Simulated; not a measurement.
This script for an atomisation energy of BGeH8NSi, SMILES [BH2][GeH2][NH][SiH3] with the program's Python interface holds a mistake.

Script `run_tae.py`:
```python
"""Atomisation energy of BGeH8NSi at the given geometry."""

from collections import Counter

import dft as az


def total_energy(molecule, charge=0, unpaired=0):
    calc = molecule.calculation().functional("r2scan")
    if charge:
        calc = calc.charge(charge)
    if unpaired:
        calc = calc.spin("collinear", total=unpaired)
    report = calc.run(threads=1).report
    if report["published_state_doubts"]:
        print("  doubts:", report["published_state_doubts"])
    return report["free_energy_ev"]

system = (
    az.Crystal.molecule()
    .atom("B", [1.7629, 0.5927, 0.9081])
    .atom("Ge", [0.7954, 0.5109, -0.8634])
    .atom("N", [-0.3807, -0.939, -0.8935])
    .atom("Si", [-1.7675, -0.5335, 0.1648])
    .atom("H", [2.4168, -0.3235, 1.2652])
    .atom("H", [1.6549, 1.5469, 1.5954])
    .atom("H", [0.0167, 1.8312, -1.0979])
    .atom("H", [1.8418, 0.3374, -1.9932])
    .atom("H", [0.1161, -1.7442, -0.4511])
    .atom("H", [-1.2932, -0.2738, 1.5327])
    .atom("H", [-2.708, -1.6633, 0.1878])
    .atom("H", [-2.4554, 0.6581, -0.3548])
)

# unpaired electrons of the ground-state atoms
unpaired = {"B": 1, "Ge": 2, "N": 3, "Si": 2, "H": 1}
counts = Counter(site.symbol for site in system.cartesian_sites)
atom_energy = {s: total_energy(az.Crystal.molecule().atom(s, (0, 0, 0)), 0, unpaired[s]) for s in counts}
whole = total_energy(system, 0, 0)
for s, e in atom_energy.items():
    print(f"{s:2s} x{counts[s]}  {e:14.5f} eV")
print(f"BGeH8NSi: {whole:.5f} eV")
split = sum(counts[s] * e for s, e in atom_energy.items()) - whole
print(f"atomisation energy (no zero-point term): {split:.3f} eV, {split / sum(counts.values()):.3f} eV an atom")
```

```console
$ python run_tae.py
Traceback (most recent call last):
  File "run_tae.py", line 38, in <module>
    atom_energy = {s: total_energy(az.Crystal.molecule().atom(s, (0, 0, 0)), 0, unpaired[s]) for s in counts}
                      ~~~~~~~~~~~~^^^^^^^^^^^^^^^^^^^^^^^^^^^^^^^^^^^^^^^^^^^^^^^^^^^^^^^^^^
  File "run_tae.py", line 14, in total_energy
    report = calc.run(threads=1).report
             ~~~~~~~~^^^^^^^^^^^
  ...
dft.RefusalError: crystal.periodic: [false, false, false] — plane waves serve no molecule in free space; run it in a periodic box (the manual's SCF settings, § Molecules in a box). Leave crystal.periodic out and type crystal.lattice, kpoints, scf.occupations.method, an open shell's moments and, for an ion, output.charged_corrections. Or set basis.gaussian
```
(Library frames cut from the traceback.)

What is wrong, and how is it mended?

The fault: no basis is stated. The correction:

```diff
--- before
+++ after
@@ -8,3 +8,3 @@
 def total_energy(molecule, charge=0, unpaired=0):
-    calc = molecule.calculation().functional("r2scan")
+    calc = molecule.calculation().basis(gaussian="cc-pVDZ").functional("r2scan")
     if charge:
```

With that change:

Running `python run_tae.py` prints:
```text
B  x1      -670.32969 eV
Ge x1    -56514.61198 eV
N  x1     -1484.86654 eV
Si x1     -7873.31099 eV
H  x8       -13.58415 eV
BGeH8NSi: -66688.08358 eV
atomisation energy (no zero-point term): 36.291 eV, 3.024 eV an atom
```

Notes:
- Total energies depend on the basis set; only differences at equal settings carry meaning.
- The geometry is a force-field or estimated start, not a minimum of this method, and the basis set is short of its limit. All parts are taken at fixed geometry, without zero-point energy.
- For Al to Cl the sets with a tight d function, cc-pV(X+d)Z, are usual.
- The whole script took 11 s on 1 thread of Arm Neoverse V2 (shared host), peak memory 0.24 GiB.
